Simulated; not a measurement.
# HfBiO: what a guessed cell relaxes into

Where does this trial cell of HfBiO go when cell and atoms are let free?

Computed with an electronic-structure code (DFT PBE, scalar-relativistic, plane waves, PAW, unless a step's input says otherwise).

## 1. The starting structure

The structure is tetragonal, space group P4/nmm (No. 129). The conventional cell has a = 3.942 Å, b = 3.942 Å, c = 6.542 Å, α = 90.00°, β = 90.00°, γ = 90.00°. Hf (site symmetry 4mm) is surrounded by 5 Bi at 2.91 to 2.93 Å and 4 O at 3.01 Å. Around Bi (site symmetry 4mm) lie 4 O at 2.39 Å. O (site symmetry -4m2) is surrounded by 4 Bi at 2.39 Å and 4 Hf at 3.01 Å.

Coordinates:

```cif
data_structure
_symmetry_space_group_name_H-M 'P 1'
_symmetry_Int_Tables_number 1
_cell_length_a 3.9418
_cell_length_b 3.9418
_cell_length_c 6.5423
_cell_angle_alpha 90.000
_cell_angle_beta 90.000
_cell_angle_gamma 90.000
_cell_volume 101.65
loop_
_atom_site_label
_atom_site_type_symbol
_atom_site_fract_x
_atom_site_fract_y
_atom_site_fract_z
_atom_site_occupancy
Hf1 Hf 0.00000 0.50000 0.65240 1
Hf2 Hf 0.50000 0.00000 0.34760 1
Bi1 Bi 0.00000 0.50000 0.20770 1
Bi2 Bi 0.50000 0.00000 0.79230 1
O1 O 0.00000 0.00000 0.00000 1
O2 O 0.50000 0.50000 0.00000 1
```

Recipe of the guess: species swapped into a database cell of BiOF (P4/nmm, No. 129), with Hf on the F sites. Its size is a rough estimate.

## 2. Probe: one point on a coarse mesh

input.yaml

```yaml
crystal:
  lattice:
    - [3.94176569, 0.0, 0.0]
    - [0.0, 3.94176569, 0.0]
    - [0.0, 0.0, 6.54232371]
  atoms:
    - { symbol: Hf, position: [0.0, 0.5, 0.65240002] }
    - { symbol: Hf, position: [0.5, 0.0, 0.34759998] }
    - { symbol: Bi, position: [0.0, 0.5, 0.2077] }
    - { symbol: Bi, position: [0.5, 0.0, 0.7923] }
    - { symbol: O, position: [0.0, 0.0, 0.0] }
    - { symbol: O, position: [0.5, 0.5, 0.0] }
basis:
  ecutwfc: 420
kpoints:
  mp_grid: { grid: [4, 4, 4] }
hamiltonian:
  xc: pbe
scf:
  occupations: { method: gaussian, width: 0.1 }
  lower_state_search: "off"
output:
  forces: true
  stress: true
  eigenvalues: true
```

On the command line:

```
$ dft run input.yaml --threads 1 --pin off --max-ram 2560MiB --backend cpu --events-out ev --progress --plain --runs-dir out
```

The program printed, shortened:

```text
[...]
SCF converged after 7 iterations
Free energy (F): -57364.910227 eV
[...]
E sigma→0 (E₀):  -57364.903882 eV
Entropy (-TS):   -0.012691 eV (-2.115 meV/atom)
Fermi energy:    18.083368 eV
[...]
--- Forces (eV/Å), atoms counted from 1 ---
  atom   1  Hf     0.00000000     0.00000000    -0.24196024
  atom   2  Hf     0.00000000     0.00000000     0.24196024
  atom   3  Bi     0.00000000     0.00000000     0.45946778
  atom   4  Bi     0.00000000     0.00000000    -0.45946778
  atom   5  O      0.00000000     0.00000000     0.00000000
  atom   6  O      0.00000000     0.00000000     0.00000000
[...]
--- Stress (GPa, compression-positive) ---
       19.542693       0.000000       0.000000
        0.000000      19.542693       0.000000
        0.000000       0.000000      10.683585
  P = ⅓ Tr σ = 16.5897 GPa (165.897 kbar)
--- Band table (eV; the first three rows and the last of 18) ---
[...]
```

Wall time 12 s (1 thread of Intel Xeon at 2.50GHz (Skylake/Cascade Lake), shared host); peak memory 0.44 GiB.

From the probe: pressure 16.6 GPa, largest force 0.46 eV/Å, gap on this mesh none (metal). A guess like this is first relaxed loosely on the coarse mesh.

(Continued in part 2 of 4.)
